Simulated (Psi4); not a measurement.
**CHFGaN (SMILES N#[C][GaH][F]): HF/3-21G**

What is the vertical ionisation energy of CHFGaN at HF/3-21G? 

The results are computed with Psi4 1.11.

### Step 1. The system as given

CHFGaN: 5 atoms, total charge 0, spin state singlet. As SMILES, `N#[C][GaH][F]`. The shape is that of a PBE0-D4/def2-TZVP optimisation.

Bond lengths: N1–C2 1.152 Å, C2–Ga3 1.931 Å, Ga3–F4 1.741 Å, Ga3–H5 1.539 Å. Angles: N1–C2–Ga3 177.5°, C2–Ga3–F4 112.3°, C2–Ga3–H5 127.5°, F4–Ga3–H5 120.2°.

### Step 2. Energy and gradient at HF/3-21G

Contents of job.py:

```python
import psi4

psi4.set_memory('2200 MB')
psi4.set_num_threads(1)
psi4.set_output_file('psi4.out', False)

m = psi4.geometry("""
0 1
N      1.214000    -1.657200     1.266000
C      0.641000    -0.864700     0.656300
Ga    -0.259700     0.519000    -0.345500
F     -1.724700    -0.053500    -1.092600
H      0.179200     1.982700    -0.525600
symmetry c1
""")

psi4.set_options({
    'basis': '3-21G',
    'puream': True,
    'e_convergence': 1e-09,
    'd_convergence': 1e-08,
    'scf_type': 'pk',
})

energy_value, wavefunction = psi4.gradient('scf', return_wfn=True)
psi4.oeprop(wavefunction, 'MULLIKEN_CHARGES', 'QUADRUPOLE', 'WIBERG_LOWDIN_INDICES')
print('gradient / Eh bohr^-1')
print(energy_value.np.round(6))
print(f'energy = {wavefunction.energy():.10f} Eh')
```

Run with:

```sh
python job.py
```

psi4.out:

```text
[...]
  Running in c1 symmetry.
[...]
  Nuclear repulsion =  224.030503645129642
[...]
  Multiplicity = 1
[...]
  Nalpha       = 27
  Nbeta        = 27
[...]
    Number of basis functions: 51
[...]
   @RHF iter   1: -2104.83785512167196   -5.01465e+00   1.48527e-02 ADIIS/DIIS
[...]
   @RHF iter  13: -2105.18923757695984   -5.91172e-12   4.09978e-09 DIIS
[...]
    Orbital Energies [Eh]
    ---------------------
    Doubly Occupied:
       1A   -376.536624     2A    -48.063759     3A    -42.324435
       4A    -42.322438     5A    -42.321734     6A    -26.100685
       7A    -15.526097     8A    -11.208922     9A     -6.438159
      10A     -4.515261    11A     -4.511133    12A     -4.509614
      13A     -1.508340    14A     -1.252306    15A     -1.195088
      16A     -1.194854    17A     -1.192929    18A     -1.190437
      19A     -1.184059    20A     -0.716752    21A     -0.617055
      22A     -0.589916    23A     -0.582968    24A     -0.553082
      25A     -0.504643    26A     -0.488686    27A     -0.483268
[...]
  @RHF Final Energy: -2105.18923757695984
   => Energetics <=
    Nuclear Repulsion Energy =            224.0305036451296417
    One-Electron Energy =               -3383.1729950861326870
    Two-Electron Energy =                1053.9532538640430630
    Total Energy =                      -2105.1892375769602950
[...]
  -Total Gradient:
     Atom            X                  Y                   Z
    ------   -----------------  -----------------  -----------------
       1        0.012850657902    -0.014928419628     0.012778526649
       2       -0.014398706485     0.010888612463    -0.012491035143
       3        0.027664242791     0.018219738299     0.011789754896
       4       -0.024817739701    -0.011913297378    -0.011964417233
       5       -0.001298454519    -0.002266633680    -0.000112829223
[...]
 Multipole Moments:
 ------------------------------------------------------------------------------------
     Multipole            Electronic (a.u.)      Nuclear  (a.u.)        Total (a.u.)
 ------------------------------------------------------------------------------------
 L = 1.  Multiply by 2.5417464519 to convert [e a0] to [Debye]
 Dipole X            :         -1.8637562            2.0203330            0.1565768
 Dipole Y            :          2.5371864           -1.3013557            1.2358308
 Dipole Z            :         -1.9707405            1.6835789           -0.2871616
 Magnitude           :                                                    1.2783801
 L = 2.  Multiply by 1.3450342976 to convert [e a0^2] to [Debye ang]
 Quadrupole XX       :       -169.3352338          140.8290106          -28.5062232
 Quadrupole XY       :         73.9991398          -72.3165561            1.6825837
[...]
  Mulliken Charges: (a.u.)
   Center  Symbol    Alpha    Beta     Spin     Total
       1     N     3.70851  3.70851  0.00000 -0.41702
       2     C     3.07101  3.07101  0.00000 -0.14203
       3    GA    14.87408 14.87408  0.00000  1.25184
       4     F     4.75941  4.75941  0.00000 -0.51882
       5     H     0.58698  0.58698  0.00000 -0.17397
   Total alpha = 27.00000, Total beta = 27.00000, Total charge = -0.00000
  Wiberg Bond Indices using Orthogonal Lowdin Orbitals:
[...]
```

The script printed:

```text
gradient / Eh bohr^-1
[[ 0.012851 -0.014928  0.012779]
 [-0.014399  0.010889 -0.012491]
 [ 0.027664  0.01822   0.01179 ]
 [-0.024818 -0.011913 -0.011964]
 [-0.001298 -0.002267 -0.000113]]
energy = -2105.1892375770 Eh
```

Wall time 2 s (1 thread of Intel Xeon 6975P-C (Granite Rapids), shared host); peak memory 0.21 GiB.

### Step 3. The doublet cation

Contents of job.json:

```json
{
 "schema_name": "qcschema_input",
 "schema_version": 1,
 "molecule": {
  "schema_name": "qcschema_molecule",
  "schema_version": 2,
  "symbols": ["N", "C", "Ga", "F", "H"],
  "geometry": [2.29412752, -3.13165413, 2.39239327, 1.21131445, -1.63404618, 1.24022726, -0.49076187, 0.98076786, -0.65290038, -3.25921065, -0.10110035, -2.06471476, 0.33863892, 3.74675999, -0.99324005],
  "molecular_charge": 1,
  "molecular_multiplicity": 2,
  "fix_symmetry": "c1"
 },
 "driver": "gradient",
 "model": {
  "method": "hf",
  "basis": "3-21G"
 },
 "keywords": {
  "reference": "uhf",
  "puream": true,
  "e_convergence": 1e-09,
  "d_convergence": 1e-08,
  "scf_type": "pk",
  "maxiter": 100
 }
}
```

Run with:

```sh
psi4 --qcschema job.json -n 1 --memory 2200MB
```

stdout:

```text
[...]
  Running in c1 symmetry.
[...]
  Nuclear repulsion =  224.030503629408230
[...]
  Multiplicity = 2
[...]
  Nalpha       = 27
  Nbeta        = 26
[...]
    Number of basis functions: 51
[...]
   @UHF iter   1: -2104.33441421060297   -4.51121e+00   1.58279e-02 ADIIS/DIIS
[...]
   @UHF iter  22: -2104.76363908043777   -1.36424e-12   9.35041e-09 DIIS
[...]
   @S^2 Observed:                1.133346266E+00
[...]
    Orbital Energies [Eh]
    ---------------------
    Alpha Occupied:
       1A   -376.739112     2A    -48.266027     3A    -42.526513
       4A    -42.525088     5A    -42.523761     6A    -26.275700
       7A    -15.987920     8A    -11.581639     9A     -6.640250
      10A     -4.716043    11A     -4.714833    12A     -4.710377
      13A     -1.678975    14A     -1.677742    15A     -1.399780
      16A     -1.396899    17A     -1.392753    18A     -1.391880
      19A     -1.383866    20A     -1.142969    21A     -0.947829
      22A     -0.934556    23A     -0.932931    24A     -0.784881
      25A     -0.751310    26A     -0.748009    27A     -0.684056
    Alpha Virtual:
[...]
  @UHF Final Energy: -2104.76363908043777
   => Energetics <=
    Nuclear Repulsion Energy =            224.0305036294082299
    One-Electron Energy =               -3370.1523891781548627
    Two-Electron Energy =                1041.3582464683092894
    Total Energy =                      -2104.7636390804373150
  UHF NO Occupations:
  HONO-2 :   25  A 1.9053590
  HONO-1 :   26  A 1.8963332
[...]
 Multipole Moments:
 ------------------------------------------------------------------------------------
     Multipole            Electronic (a.u.)      Nuclear  (a.u.)        Total (a.u.)
 ------------------------------------------------------------------------------------
 L = 1.  Multiply by 2.5417464519 to convert [e a0] to [Debye]
 Dipole X            :          0.2406740            2.0203330            2.2610071
 Dipole Y            :          0.2930728           -1.3013557           -1.0082828
 Dipole Z            :          0.0606750            1.6835789            1.7442539
 Magnitude           :                                                    3.0284004
[...]
  -Total Gradient:
     Atom            X                  Y                   Z
    ------   -----------------  -----------------  -----------------
       1       -0.013581476539     0.022018912036    -0.015468750565
       2       -0.006778617988     0.008289173773    -0.006869532548
       3        0.063871656700    -0.028354750201     0.049232561823
       4       -0.036865196204    -0.005911334942    -0.021455550653
       5       -0.006646365974     0.003957999322    -0.005438728098
[...]
```

The result, in JSON:

```text
{
 "driver": "gradient",
 "model": {
  "method": "hf",
  "basis": "3-21G"
 },
 "success": true,
 "return_result": [-0.013581476538873538, 0.02201891203584505, -0.015468750565475031, -0.006778617988317581, 0.008289173773342151, -0.006869532548230639, 0.0638716567003425, -0.028354750200882614, 0.04923256182320006, -0.03686519620406317, -0.005911334941801044, -0.021455550652607458, -0.0066463659736315725, 0.003957999321982292, -0.005438728097881228],
 "properties": {
  "calcinfo_nbasis": 51,
  "calcinfo_nmo": 51,
  "calcinfo_nalpha": 27,
  "calcinfo_nbeta": 26,
  "calcinfo_natom": 5,
  "nuclear_repulsion_energy": 224.03050362940823,
  "return_energy": -2104.7636390804378,
  "return_gradient": [-0.013581476538873538, 0.02201891203584505, -0.015468750565475031, -0.006778617988317581, 0.008289173773342151, -0.006869532548230639, 0.0638716567003425, -0.028354750200882614, 0.04923256182320006, -0.03686519620406317, -0.005911334941801044, -0.021455550652607458, -0.0066463659736315725, 0.003957999321982292, -0.005438728097881228],
  "scf_one_electron_energy": -3370.152389178155,
  "scf_two_electron_energy": 1041.3582464683093,
  "scf_dipole_moment": [2.2610070501640678, -1.0082828111876583, 1.7442539197639042],
  "scf_total_energy": -2104.7636390804378,
  "scf_total_gradient": [-0.013581476538873538, 0.02201891203584505, -0.015468750565475031, -0.006778617988317581, 0.008289173773342151, -0.006869532548230639, 0.0638716567003425, -0.028354750200882614, 0.04923256182320006, -0.03686519620406317, -0.005911334941801044, -0.021455550652607458, -0.0066463659736315725, 0.003957999321982292, -0.005438728097881228],
  "scf_iterations": 22
 }
}
```

It took 2.2 s on 1 thread of Intel Xeon 6975P-C (Granite Rapids), shared host; peak memory 0.21 GiB.

### Step 4. Outcome

At HF/3-21G:

| quantity | value |
| --- | --- |
| singlet CHFGaN: total energy | -2105.18924 Eh |
| singlet CHFGaN: dipole moment | 3.25 D |
| singlet CHFGaN: HOMO energy | -13.15 eV |
| singlet CHFGaN: LUMO energy | 0.63 eV |
| singlet CHFGaN: HOMO–LUMO gap | 13.78 eV |
| singlet CHFGaN: largest force on an atom | 1.808 eV/Å |
| doublet cation: total energy | -2104.76364 Eh |
| doublet cation: HOMO energy (highest over α and β) | -18.57 eV |
| doublet cation: LUMO energy (lowest over α and β) | -8.78 eV |
| doublet cation: ⟨S²⟩ | 1.133 |
| doublet cation: largest force on an atom | 4.396 eV/Å |
| vertical ionisation energy (to the doublet cation) | 11.581 eV |

The vertical ionisation energy comes to 11.58 eV (267 kcal/mol). The largest force (singlet CHFGaN) is 1.81 eV/Å: the shape isn't a stationary point for this species at this level. The negative HOMO energy of the first species, 13.15 eV, lies 1.57 eV above that difference. ⟨S²⟩ (doublet cation) is 1.13 where a pure doublet has 0.75: the reference is spin-contaminated.
